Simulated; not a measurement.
# Monolayer CoCl2 (1H type, a generated structure): simulated STM

Aim: relax monolayer CoCl2 (1H type, a generated structure), then simulate its STM images at several biases.

Program: an electronic-structure code. Level of theory: DFT PBE+D3(BJ), scalar-relativistic, plane waves, PAW. These are calculated values, not measurements.

## (1) Starting point

It takes space group P-6m2 (No. 187, hexagonal). The conventional cell has a = 2.957 Å, b = 2.957 Å, c = 20.776 Å, α = 90.00°, β = 90.00°, γ = 120.00°. Around Co (site symmetry -6m2) lie 6 Cl at 2.20 Å. Cl (site symmetry 3m) is surrounded by 3 Co at 2.20 Å.

Structure file:

```cif
data_structure
_symmetry_space_group_name_H-M 'P 1'
_symmetry_Int_Tables_number 1
_cell_length_a 2.9574
_cell_length_b 2.9574
_cell_length_c 20.7765
_cell_angle_alpha 90.000
_cell_angle_beta 90.000
_cell_angle_gamma 120.000
_cell_volume 157.37
loop_
_atom_site_label
_atom_site_type_symbol
_atom_site_fract_x
_atom_site_fract_y
_atom_site_fract_z
_atom_site_occupancy
Co1 Co 0.00000 0.00000 0.50000 1
Cl1 Cl 0.33333 0.66667 0.56682 1
Cl2 Cl 0.33333 0.66667 0.43318 1
```

Free-standing sheet.

## (2) Relaxing the sheet and its cell in the plane

The input, input.yaml:

```yaml
crystal:
  lattice:
    - [2.95738256, 0.0, 0.0]
    - [-1.47869128, 2.56116843, 0.0]
    - [0.0, 0.0, 20.7764553564]
  atoms:
    - { symbol: Co, position: [0.0, 0.0, 0.5], spin: 3.0 }
    - { symbol: Cl, position: [0.33333333, 0.66666667, 0.5668173495] }
    - { symbol: Cl, position: [0.33333333, 0.66666667, 0.4331826505] }
basis:
  ecutwfc: 420.0
  fft_grid_basis: typed
kpoints:
  mp_grid: { grid: [15, 15, 1] }
hamiltonian:
  xc: pbe
  dispersion: d3bj
  pseudopotentials: { kind: paw }
scf:
  occupations: { method: gaussian, width: 0.05 }
output:
  forces: true
  eigenvalues: true
  populations: true
  stress: true
efield:
  axis: 3
  dipole_correction: true
  ramp_width: 0.04
magnetization:
  spin_polarized: true
relax:
  adjacent_minimum: "off"
  f_tol: 0.02
  max_steps: 60
  cell: { fix: [c, alpha, beta], stress_tol: 0.05 }
```

On the command line:

```bash
> dft run input.yaml --threads 1 --pin off --max-ram 2211MiB --backend cpu --events-out ev --progress --plain --runs-dir out
```

Log:

```text
Warning: RAYON_NUM_THREADS=1 ignored (pool sized by the plan → 1); use --threads N
Engine: dft, aarch64-unknown-linux-gnu
Pseudopotentials: kind: paw
Pseudopotential: Co, paw, valence charge 17, recommended cutoff 420 eV (normal), Co.paw
Pseudopotential: Cl, paw, valence charge 7, recommended cutoff 420 eV (normal), Cl.paw
Functional definition: PBE
  parameter kappa = 0.804
  parameter beta = 0.06672455060314922
  exchange = pbe_x(kappa = kappa, mu = beta*pi^2/3)
  correlation = pbe_c(beta = beta)
Crystal: 3 atoms, lattice volume = 157.368 Å³
Basis set: ecut = 420 eV, 3009 PW (Γ), exchange–correlation on 40×40×288 points (8 copies of the dense FFT grid, shifted against one another)
Bands: 21, of which v1, the nominal top of the filled ones, is band 16 counted from 1 (15 counted from 0)
Symmetry: 6 space group operations
k-points: 27 of 225 (time reversal used)
Non-local potential: Co, projectors of the file, l = 0: 3, l = 1: 2, l = 2: 3, l = 3: 1
Non-local potential: Cl, projectors of the file, l = 0: 2, l = 1: 2, l = 2: 2
PAW form: soft (Blöchl's): semilocal exchange-correlation on the pseudo side does not see the compensation charge
PAW one-centre angular grid: Co, 590 points (default); XC on 64 Gauss nodes
PAW one-centre angular grid: Cl, 110 points (default); XC on 64 Gauss nodes
Initial density: superposition of atomic densities (neutral atoms: chi_scale 0, normalization atom)
Starting moments: Σ|m| = 3 μB on 1 of 3 sites
Initial wavefunctions: pseudopotential atomic-orbital guess
Functional: x = pbe(κ = 0.804, μ = 0.2195149727645171), c = pbe(β = 0.06672455060314922)
iter 1 solved again at ethr=2.06e-3 eV; its pass at ethr=3.10e-3 eV (dr2=6.37e-1 eV) is discarded
SCF iter   1: F=—  HF=-7283.931209 eV  |F-HF|=—  |Δ(HF+E_count)|=         —  Δρ=1.76e-2 (↑1.35e-2 ↓1.76e-2)  dr2=6.44e-1  dr2_m=1.56e-1  M=3.000 μB ∫|m|=3.040 μB  β_m=1.00  ethr=2.06e-3  p=0.000 e·Å  D=3.98e-14 V/Å  ΔV_dip=-0.00 eV  dr2_dipole=9.48e-11  V_vac-E_F(+/−)=4.77/4.77 eV  ⟨swp⟩=1.0  Hψ=9440  notcnv=0
Mixer restart at iter 1: flushing history
efield: sawtooth ramp at fractional position 0.9800 (placed from the atoms, in the widest stretch of the axis that holds none; the zero of the levels goes with the place), width 0.0400; the density the first Hamiltonian is built on has a dipole p = 0.000 e·Å; the dipole correction subtracts the counter field D = 3.98e-14 V/Å, which shifts the + side's vacuum level by -0.00 eV against the − side's; the planar-averaged density in the ramp window peaks in size at 6.5e-6 e/Å³
preconditioner: auto → LDOS  [metal: Δε(μ)=0.016 eV  Ē_g=11.764 eV  σ=0.050 eV  W_gap=0.18  n_scr=12 (ndim 8)  ℏωp=14.2 eV  f_vac=0.700  D(μ)=6.16/eV (n_scr^D=58)]
spin=Collinear: LDOS preconditioning applied to the charge; magnetization (m = ρ↑ − ρ↓) channel mixes plain (no charge-response kernel on spin).
SCF iter   2: F=—  HF=-7284.602490 eV  |F-HF|=—  |Δ(HF+E_count)|=   6.71e-1  Δρ=1.05e-2 (↑1.05e-2 ↓8.25e-3)  dr2=3.40e-1  dr2_m=1.07e-2  M=3.000 μB ∫|m|=3.066 μB  β_m=1.00  ethr=2.06e-3  p=0.000 e·Å  D=5.39e-7 V/Å  ΔV_dip=-0.00 eV  dr2_dipole=4.98e-11  V_vac-E_F(+/−)=4.60/4.60 eV  ⟨swp⟩=3.5  Hψ=2307  notcnv=0  defer=5  κ⁻¹=1.0e0(r=1)
SCF iter   3: F=—  HF=-7285.031301 eV  |F-HF|=—  |Δ(HF+E_count)|=   4.29e-1  Δρ=9.61e-3 (↑9.61e-3 ↓6.23e-3)  dr2=2.87e-1  dr2_m=7.10e-3  M=3.000 μB ∫|m|=3.070 μB  β_m=1.00  ethr=1.10e-3  p=0.000 e·Å  D=1.87e-6 V/Å  ΔV_dip=-0.00 eV  dr2_dipole=2.15e-12  V_vac-E_F(+/−)=4.56/4.56 eV  ⟨swp⟩=2.7  Hψ=2029  notcnv=0  defer=44  κ⁻¹=5.3e-2(r=2)
SCF iter   4: F=—  HF=-7285.147720 eV  |F-HF|=—  |Δ(HF+E_count)|=         —  Δρ=7.74e-3 (↑7.74e-3 ↓4.00e-3)  dr2=3.72e-2  dr2_m=3.56e-2  M=3.000 μB ∫|m|=3.057 μB  β_m=1.00  ethr=9.25e-4  p=0.000 e·Å  D=1.29e-6 V/Å  ΔV_dip=-0.00 eV  dr2_dipole=9.30e-12  V_vac-E_F(+/−)=4.64/4.64 eV  ⟨swp⟩=2.1  Hψ=1465  notcnv=0  defer=44  κ⁻¹=5.3e-2(r=2)
SCF iter   5: F=—  HF=-7285.302783 eV  |F-HF|=—  |Δ(HF+E_count)|=   1.55e-1  Δρ=3.31e-3 (↑3.31e-3 ↓2.53e-3)  dr2=2.98e-2  dr2_m=6.56e-4  M=3.000 μB ∫|m|=3.057 μB  β_m=1.00  ethr=1.20e-4  p=0.000 e·Å  D=6.00e-7 V/Å  ΔV_dip=-0.00 eV  dr2_dipole=2.47e-12  V_vac-E_F(+/−)=4.71/4.71 eV  ⟨swp⟩=2.5  Hψ=1990  notcnv=0  defer=44  κ⁻¹=4.6e-2(r=3)
SCF iter   6: F=—  HF=-7285.346546 eV  |F-HF|=—  |Δ(HF+E_count)|=   4.38e-2  Δρ=2.20e-3 (↑2.20e-3 ↓1.73e-3)  dr2=1.46e-2  dr2_m=2.94e-4  M=3.000 μB ∫|m|=3.055 μB  β_m=1.00  ethr=9.60e-5  p=0.000 e·Å  D=6.02e-7 V/Å  ΔV_dip=-0.00 eV  dr2_dipole=2.11e-13  V_vac-E_F(+/−)=4.78/4.78 eV  ⟨swp⟩=1.9  Hψ=1289  notcnv=0  defer=44  κ⁻¹=6.5e-3(r=4)
SCF iter   7: F=—  HF=-7285.394535 eV  |F-HF|=—  |Δ(HF+E_count)|=   4.80e-2  Δρ=4.45e-4 (↑4.45e-4 ↓4.30e-4)  dr2=1.18e-3  dr2_m=4.38e-5  M=3.000 μB ∫|m|=3.051 μB  β_m=1.00  ethr=4.73e-5  p=0.000 e·Å  D=2.53e-8 V/Å  ΔV_dip=-0.00 eV  dr2_dipole=9.86e-13  V_vac-E_F(+/−)=4.93/4.93 eV  ⟨swp⟩=3.1  Hψ=2295  notcnv=0  defer=44  κ⁻¹=1.1e-4(r=5)
SCF iter   8: F=—  HF=-7285.396546 eV  |F-HF|=—  |Δ(HF+E_count)|=   2.01e-3  Δρ=2.22e-4 (↑1.70e-4 ↓2.22e-4)  dr2=2.11e-4  dr2_m=1.46e-5  M=3.000 μB ∫|m|=3.050 μB  β_m=1.00  ethr=3.81e-6  p=-0.000 e·Å  D=-1.10e-7 V/Å  ΔV_dip=0.00 eV  dr2_dipole=2.56e-14  V_vac-E_F(+/−)=4.97/4.97 eV  ⟨swp⟩=3.1  Hψ=2264  notcnv=0  defer=42  κ⁻¹=5.4e-5(r=6)
SCF iter   9: F=—  HF=-7285.396503 eV  |F-HF|=—  |Δ(HF+E_count)|=   4.37e-5  Δρ=1.69e-4 (↑1.38e-4 ↓1.69e-4)  dr2=5.61e-5  dr2_m=7.88e-6  M=3.000 μB ∫|m|=3.050 μB  β_m=1.00  ethr=6.81e-7  p=-0.000 e·Å  D=-7.12e-8 V/Å  ΔV_dip=0.00 eV  dr2_dipole=1.37e-14  V_vac-E_F(+/−)=4.98/4.98 eV  ⟨swp⟩=2.5  Hψ=1911  notcnv=0  defer=42  κ⁻¹=2.3e-5(r=7)
SCF iter  10: F=—  HF=-7285.396607 eV  |F-HF|=—  |Δ(HF+E_count)|=   1.04e-4  Δρ=1.00e-4 (↑9.42e-5 ↓1.00e-4)  dr2=2.35e-5  dr2_m=2.28e-7  M=3.000 μB ∫|m|=3.050 μB  β_m=1.00  ethr=1.81e-7  p=-0.000 e·Å  D=-6.81e-9 V/Å  ΔV_dip=0.00 eV  dr2_dipole=3.44e-17  V_vac-E_F(+/−)=4.99/4.99 eV  ⟨swp⟩=2.6  Hψ=2003  notcnv=0  defer=42  κ⁻¹=1.3e-5(r=8)
SCF iter  11: F=—  HF=-7285.396782 eV  |F-HF|=—  |Δ(HF+E_count)|=   1.75e-4  Δρ=2.85e-5 (↑2.85e-5 ↓2.76e-5)  dr2=1.91e-6  dr2_m=6.01e-8  M=3.000 μB ∫|m|=3.050 μB  β_m=1.00  ethr=7.57e-8  p=0.000 e·Å  D=3.32e-8 V/Å  ΔV_dip=-0.00 eV  dr2_dipole=1.31e-14  V_vac-E_F(+/−)=5.01/5.01 eV  ⟨swp⟩=2.1  Hψ=1885  notcnv=0  defer=42  κ⁻¹=9.7e-6(r=8)
SCF iter  12: F=—  HF=-7285.396799 eV  |F-HF|=—  |Δ(HF+E_count)|=   1.69e-5  Δρ=1.31e-5 (↑1.31e-5 ↓1.31e-5)  dr2=2.96e-7  dr2_m=1.56e-8  M=3.000 μB ∫|m|=3.050 μB  β_m=1.00  ethr=6.16e-9  p=0.000 e·Å  D=1.29e-8 V/Å  ΔV_dip=-0.00 eV  dr2_dipole=7.53e-18  V_vac-E_F(+/−)=5.01/5.01 eV  ⟨swp⟩=2.6  Hψ=2225  notcnv=0  defer=42  κ⁻¹=5.5e-6(r=8)
SCF iter  13: F=—  HF=-7285.396807 eV  |F-HF|=—  |Δ(HF+E_count)|=   7.97e-6  Δρ=7.44e-6 (↑7.44e-6 ↓7.14e-6)  dr2=8.69e-8  dr2_m=9.42e-9  M=3.000 μB ∫|m|=3.050 μB  β_m=1.00  ethr=9.56e-10  p=0.000 e·Å  D=2.03e-9 V/Å  ΔV_dip=-0.00 eV  dr2_dipole=4.04e-16  V_vac-E_F(+/−)=5.01/5.01 eV  ⟨swp⟩=2.5  Hψ=1758  notcnv=0  defer=42  κ⁻¹=3.7e-6(r=8)
iter 14 did not close the SCF: its close was put off until two iterations running show no level that it waits for move by more than its bar (scf_convergence_deferred on its scf_iter line)
SCF iter  14: F=-7285.396812 eV  HF=-7285.396812 eV  |F-HF|=3.33e-7  |Δ(HF+E_count)|=   5.16e-6  Δρ=2.25e-6 (↑1.91e-6 ↓2.25e-6)  dr2=5.23e-9  dr2_m=8.90e-10  M=3.000 μB ∫|m|=3.050 μB  β_m=1.00  ethr=2.80e-10  p=-0.000 e·Å  D=-4.25e-9 V/Å  ΔV_dip=0.00 eV  dr2_dipole=6.88e-16  V_vac-E_F(+/−)=5.02/5.02 eV  ⟨swp⟩=9.6  Hψ=6772  notcnv=0  κ⁻¹=2.7e-7(r=8)
iter 15 did not close the SCF: its close was put off until two iterations running show no level that it waits for move by more than its bar (scf_convergence_deferred on its scf_iter line)
SCF iter  15: F=-7285.396812 eV  HF=-7285.396812 eV  |F-HF|=2.84e-7  |Δ(HF+E_count)|=   5.16e-8  Δρ=1.01e-6 (↑8.99e-7 ↓1.01e-6)  dr2=1.01e-9  dr2_m=2.56e-10  M=3.000 μB ∫|m|=3.050 μB  β_m=1.00  ethr=1.69e-11  p=-0.000 e·Å  D=-2.58e-9 V/Å  ΔV_dip=0.00 eV  dr2_dipole=1.67e-16  V_vac-E_F(+/−)=5.02/5.02 eV  ⟨swp⟩=2.8  Hψ=3911  notcnv=0  κ⁻¹=4.8e-7(r=8)
iter 16 did not close the SCF: its close was put off until two iterations running show no level that it waits for move by more than its bar (scf_convergence_deferred on its scf_iter line)
SCF iter  16: F=-7285.396812 eV  HF=-7285.396812 eV  |F-HF|=3.14e-8  |Δ(HF+E_count)|=   2.53e-7  Δρ=6.80e-7 (↑3.23e-7 ↓6.80e-7)  dr2=5.78e-10  dr2_m=7.00e-11  M=3.000 μB ∫|m|=3.050 μB  β_m=1.00  ethr=3.27e-12  p=-0.000 e·Å  D=-1.75e-9 V/Å  ΔV_dip=0.00 eV  dr2_dipole=4.04e-17  V_vac-E_F(+/−)=5.02/5.02 eV  ⟨swp⟩=4.4  Hψ=4423  notcnv=0  κ⁻¹=5.4e-7(r=8)
iter 17 did not close the SCF: its close was put off until two iterations running show no level that it waits for move by more than its bar (scf_convergence_deferred on its scf_iter line)
SCF iter  17: F=-7285.396812 eV  HF=-7285.396812 eV  |F-HF|=2.27e-8  |Δ(HF+E_count)|=   8.86e-9  Δρ=2.81e-7 (↑1.81e-7 ↓2.81e-7)  dr2=1.63e-10  dr2_m=9.92e-12  M=3.000 μB ∫|m|=3.050 μB  β_m=1.00  ethr=1.87e-12  p=-0.000 e·Å  D=-1.36e-9 V/Å  ΔV_dip=0.00 eV  dr2_dipole=2.64e-17  V_vac-E_F(+/−)=5.02/5.02 eV  ⟨swp⟩=2.3  Hψ=3580  notcnv=0  κ⁻¹=1.2e-6(r=8)
SCF iter  18: F=-7285.396812 eV  HF=-7285.396812 eV  |F-HF|=5.68e-10  |Δ(HF+E_count)|=   2.22e-8  Δρ=1.80e-7 (↑7.71e-8 ↓1.80e-7)  dr2=6.77e-11  dr2_m=9.79e-12  M=3.000 μB ∫|m|=3.050 μB  ethr=1.00e-12  p=-0.000 e·Å  D=-9.45e-10 V/Å  ΔV_dip=0.00 eV  dr2_dipole=1.23e-17  V_vac-E_F(+/−)=5.02/5.02 eV  ⟨swp⟩=3.4  Hψ=4054  notcnv=0
SCF 1 converged in 18 iterations: F = -7285.396812 eV  dr2 = 6.77e-11
relax step   1: F+E_penalty+E_count = -7285.39681225 eV  Δ(F+E_penalty+E_count) = +0.000e0 eV  max|allowed force component| = 3.357e0 eV/Å  Δτ_max = 0.0000 Å  P = +10.674 GPa  Ω = 157.368 Å³  fix = [c, alpha, beta]  reactions: c +9.487 GPa  (18 SCF iters, dr2 threshold 1.00e-7 eV, accepted)
[... from here on, the SCF cycles and remarks between the steps are left out ...]
relax step   2: F+E_penalty+E_count = -7286.42003136 eV  Δ(F+E_penalty+E_count) = -1.023e0 eV  max|allowed force component| = 1.524e0 eV/Å  Δτ_max = 0.0498 Å  P = +4.801 GPa  Ω = 173.191 Å³  energy of the carried Pulay correction = -1.490e-3 eV  fix = [c, alpha, beta]  reactions: c +4.037 GPa  (12 SCF iters, dr2 threshold 3.00e-7 eV, accepted)
relax step   3: F+E_penalty+E_count = -7286.80416570 eV  Δ(F+E_penalty+E_count) = -3.841e-1 eV  max|allowed force component| = 5.376e-1 eV/Å  Δτ_max = 0.0287 Å  P = +1.294 GPa  Ω = 190.036 Å³  energy of the carried Pulay correction = -2.928e-3 eV  fix = [c, alpha, beta]  reactions: c +1.250 GPa  (13 SCF iters, dr2 threshold 3.00e-7 eV, accepted)
relax step   4: F+E_penalty+E_count = -7286.88723037 eV  Δ(F+E_penalty+E_count) = -8.306e-2 eV  max|allowed force component| = 1.145e-1 eV/Å  Δτ_max = 0.0325 Å  P = +0.293 GPa  Ω = 194.846 Å³  energy of the carried Pulay correction = -3.314e-3 eV  fix = [c, alpha, beta]  reactions: c +0.169 GPa  (12 SCF iters, dr2 threshold 3.00e-7 eV, accepted)
relax step   5: F+E_penalty+E_count = -7286.88748870 eV  Δ(F+E_penalty+E_count) = -2.583e-4 eV  max|allowed force component| = 8.197e-2 eV/Å  Δτ_max = 0.0096 Å  P = -0.249 GPa  Ω = 197.061 Å³  energy of the carried Pulay correction = -3.488e-3 eV  fix = [c, alpha, beta]  reactions: c -0.332 GPa  (11 SCF iters, dr2 threshold 3.00e-7 eV, accepted)
relax step   6: F+E_penalty+E_count = -7286.88862512 eV  Δ(F+E_penalty+E_count) = -1.136e-3 eV  max|allowed force component| = 1.613e-2 eV/Å  Δτ_max = 0.0049 Å  P = -0.091 GPa  Ω = 196.336 Å³  energy of the carried Pulay correction = -3.431e-3 eV  fix = [c, alpha, beta]  reactions: c -0.165 GPa  (11 SCF iters, dr2 threshold 3.00e-7 eV, accepted)
relax step   7: F+E_penalty+E_count = -7286.88870369 eV  Δ(F+E_penalty+E_count) = -7.857e-5 eV  max|allowed force component| = 2.770e-3 eV/Å  Δτ_max = 0.0011 Å  P = -0.037 GPa  Ω = 196.071 Å³  energy of the carried Pulay correction = -3.410e-3 eV  fix = [c, alpha, beta]  reactions: c -0.116 GPa  (11 SCF iters, dr2 threshold 7.20e-9 eV, accepted)
relax step   8: F+E_penalty+E_count = -7286.92433746 eV  Δ(F+E_penalty+E_count) = -3.563e-2 eV  max|allowed force component| = 2.678e-3 eV/Å  Δτ_max = 0.0000 Å  P = +0.335 GPa  Ω = 196.071 Å³  fix = [c, alpha, beta]  reactions: c +0.005 GPa  stress off target by 5.00e-1 GPa on what of the cell is left free  SCF on the basis re-selected at this cell (its energy is not comparable with the rows above)  (18 SCF iters)
relax step   9: F+E_penalty+E_count = -7286.93055568 eV  Δ(F+E_penalty+E_count) = -6.218e-3 eV  max|allowed force component| = 6.321e-2 eV/Å  Δτ_max = 0.0142 Å  P = +0.128 GPa  Ω = 200.010 Å³  energy of the carried Pulay correction = -3.489e-4 eV  fix = [c, alpha, beta]  reactions: c +0.153 GPa  (11 SCF iters, dr2 threshold 3.00e-7 eV, accepted)
relax step  10: F+E_penalty+E_count = -7286.93105997 eV  Δ(F+E_penalty+E_count) = -5.043e-4 eV  max|allowed force component| = 1.649e-3 eV/Å  Δτ_max = 0.0047 Å  P = +0.009 GPa  Ω = 200.700 Å³  energy of the carried Pulay correction = -4.200e-4 eV  fix = [c, alpha, beta]  reactions: c +0.007 GPa  (10 SCF iters, dr2 threshold 2.50e-7 eV, accepted)
relax step  11: F+E_penalty+E_count = -7286.93142776 eV  Δ(F+E_penalty+E_count) = -3.678e-4 eV  max|allowed force component| = 1.633e-3 eV/Å  Δτ_max = 0.0000 Å  P = +0.006 GPa  Ω = 200.700 Å³  fix = [c, alpha, beta]  reactions: c +0.002 GPa  stress off target by 7.94e-3 GPa on what of the cell is left free  SCF on the basis re-selected at this cell (its energy is not comparable with the rows above)  (13 SCF iters)
basis re-selected at this cell: Δ(F+E_penalty+E_count) = -3.678e-4 eV, ΔP = -0.003 GPa vs the last step (what re-selecting the basis moved, of the pressure what is left beyond the Pulay correction that the steps carried, after the strain that the cell walked since its last selection, with what the two solves' SCF thresholds leave and, on support functions, any second-order correction that the steps lacked; it is no measure of the basis error at this ecutwfc). This SCF's stress stands 7.94e-3 GPa from its target on what of the cell is left free (relax.cell.stress_tol is 5.00e-2 GPa) and its largest allowed force component is 1.63e-3 eV/Å (relax.f_tol is 2.00e-2 eV/Å): within both
SCF converged after 13 iterations
Stability not checked: this state was not tested for a lower state beside it, because the mixer in use, unlike msr1, does not test its closes by its own steps (another_mixer; see scf.mixing.algorithm and scf.lower_state_search)
an eigenvalue changed by more than its tolerance at an iteration that met the thresholds in force, so the SCF went on 2 times, its first undamped step at iteration 12: the last check found none over its tolerance
Magnetization: 3.0000 μB (17.0000 up, 14.0000 down)
Absolute magnetization: 3.0558 μB (∫|ρ↑−ρ↓|, with the PAW one-centre terms)
Spin contamination: 0.0097 ħ² per cell (⟨S²⟩ above its minimum at these occupations)
Per-site moments (μB) at R_I (Å): [(2.4339911849625193, 1.0060471212877005), (0.21938183323436738, 1.006047124510614), (0.21938183245329726, 1.0060471212877005)]
Free energy (F): -7286.931428 eV
Harris-Foulkes:  -7286.931428 eV  (|F-HF|=2.91e-11)
Internal energy: -7286.925199 eV  (E = F + TS)
E sigma→0 (E₀):  -7286.928313 eV
Entropy (-TS):   -0.006229 eV (-2.076 meV/atom)
Fermi energy:    -2.163034 eV
Dipole field:    D = -0.000000 V/Å  (p = -0.000000 e·Å, saw-weighted, corrected)
Work function:   Φ+ = 5.8006 eV   Φ− = 5.8006 eV
Levels:          The Fermi level and band energies are counted from a zero that moves with the ramp; work functions are not
--- Per-component energies (eV) ---
  E_band       = -733.382910
  E_kinetic    = 765.851262
  E_local      = -25040.162626  (includes V_loc(G=0)·N_el)
  E_nonlocal   = 522.481054
  E_hartree    = 11974.709737
  E_xc         = -368.911441
  E_vxc        = -443.436672  (∫ρ·V_xc dr)
  E_paw        = -2837.661766  (= ΣΔE_a)
  E_vpaw       = -487.535428  (= ΣTr[D̂ρ^β])
  E_aug_tail   = 0.000279  (compensation charges beyond the density's cutoff)
  E_efield     = 0.000000  (sawtooth field / dipole correction)
  E_vefield    = -0.000000  (∫n·V_field dr)
  E_ewald      = 7697.335288
  E_disp       = -0.566986  (pairwise vdW)
  E_smearing   = -0.006229  (= −TS)
  E_closure    = 0.000000  (closes the sum)
  Σ components = -7286.931428   (vs F -7286.931428, Δ=0.00e0)
--- Forces (eV/Å), atoms counted from 1 ---
  atom   1  Co    -0.00000000     0.00000000     0.00000004
  atom   2  Cl    -0.00000000     0.00000000     0.00163286
  atom   3  Cl     0.00000000     0.00000000    -0.00163290
  max |Σ_I F_I| component: 3.93e-11 eV/Å
--- Stress (GPa, compression-positive) ---
        0.007938       0.000000       0.000000
        0.000000       0.007938       0.000000
       -0.000000       0.000000       0.002189
  P = ⅓ Tr σ = 0.0060 GPa (0.060 kbar)
--- Band table (eV; the first three rows and the last of 54) ---
  k-point 0 ↑: bands = ["-98.9536", "-62.2384", "-62.2384", "-62.2192", "-18.7450", "-17.9784", "-8.3299", "-6.1812", "-6.1812", "-5.9941", "-5.9941", "-5.2277", "-4.3672", "-3.4334", "-3.4334", "-3.3119", "-3.3119", "1.1708", "3.1604", "3.3305", "4.0847"]
  k-point 1 ↑: bands = ["-98.9536", "-62.2387", "-62.2385", "-62.2192", "-18.7121", "-17.9533", "-8.2881", "-6.2699", "-6.1634", "-6.0733", "-6.0293", "-5.1666", "-4.4058", "-3.5569", "-3.4191", "-3.4097", "-3.3620", "1.3605", "3.2562", "3.4003", "4.1556"]
  k-point 2 ↑: bands = ["-98.9536", "-62.2396", "-62.2387", "-62.2191", "-18.6171", "-17.8808", "-8.1685", "-6.5337", "-6.2625", "-6.1254", "-6.1115", "-5.0826", "-4.5253", "-3.8112", "-3.5985", "-3.5008", "-3.3818", "1.8142", "3.5144", "3.5908", "4.3600"]
  k-point 26 ↓: bands = ["-96.0455", "-59.4281", "-59.4275", "-59.3199", "-17.4750", "-16.9273", "-7.4699", "-7.0628", "-6.8367", "-6.8045", "-6.3864", "-4.7956", "-2.8682", "-2.8420", "-1.8506", "-1.0844", "-0.9723", "3.1994", "3.5297", "7.3645", "7.4045"]
--- Relaxed structure (9 steps of the walk, 9 accepted, 2 SCFs on fresh bases) ---
  F+E_penalty+E_count = -7286.93142776 eV   max|allowed force component| = 1.633e-3 eV/Å   (the final SCF, on the basis selected at the relaxed cell)
  cell:  # Å, volume = 200.7004 Å³
    - [3.3398204134841523, -4.501227956646303e-33, 7.324079740712897e-80]
    - [-1.6699102067420761, 2.8923693221551243, -4.522207860001284e-80]
    - [5.145374754322504e-79, -6.977769068850506e-80, 20.7764553564]
  atoms:
    - { symbol: Co, position: [3.700743421479219e-17, 3.289549679597179e-17, 0.49999999979527865] }
    - { symbol: Cl, position: [0.3333333333333334, 0.6666666666666667, 0.5718772900188189] }
    - { symbol: Cl, position: [0.3333333333333334, 0.6666666666666667, 0.4281227101859026] }
--- Löwdin populations: 3 sites ---
  site symbol       q [e]    m [muB]
     0     Co     16.0642     2.4187
     1     Cl      7.3672     0.3001
     2     Cl      7.3672     0.3001
  spilling = 0.006498 (of n_electrons = 31.000000)
```

Wall time 11 min (1 thread of Arm Neoverse N1, shared host); peak memory 0.53 GiB.

Relaxation path:

| step | energy from step 1 (eV/cell) | largest force component (eV/Å) |
| --- | --- | --- |
| 1 | 0.0000 | 3.3575 |
| 2 | -1.0232 | 1.5235 |
| 3 | -1.4074 | 0.5376 |
| 4 | -1.4904 | 0.1145 |
| 5 | -1.4907 | 0.0820 |
| 6 | -1.4918 | 0.0161 |
| 7 | -1.4919 | 0.0028 |
| 8 | -1.5275 | 0.0027 |
| 9 | -1.5337 | 0.0632 |
| 10 | -1.5342 | 0.0016 |
| 11 | -1.5346 | 0.0016 |

Step 1 is the start. Steps 8, 11 each repeat the geometry before them on a plane-wave basis chosen anew, so the energy can jump there without any move.


|  | before | after | change |
| --- | --- | --- | --- |
| a (Å) | 2.957 | 3.340 | +12.9 % |
| b (Å) | 2.957 | 3.340 | +12.9 % |
| γ (°) | 120.00 | 120.00 | +0.0 % |
| thickness between outer atoms (Å) | 2.776 | 2.987 | +7.6 % |

A dipole layer in the vacuum cancels the field that periodic copies would set up if the slab's two faces differ.

Read from this run: work function 5.80 eV.

## (3) The cell for the images

Clean surface before relaxation. Layers, bottom to top:

| plane | atoms per cell | height over the lowest (Å) |
| --- | --- | --- |
| 1 | Cl | 0.00 |
| 2 | Co | 1.49 |
| 3 | Cl | 2.99 |

[end of part 1 of 3]
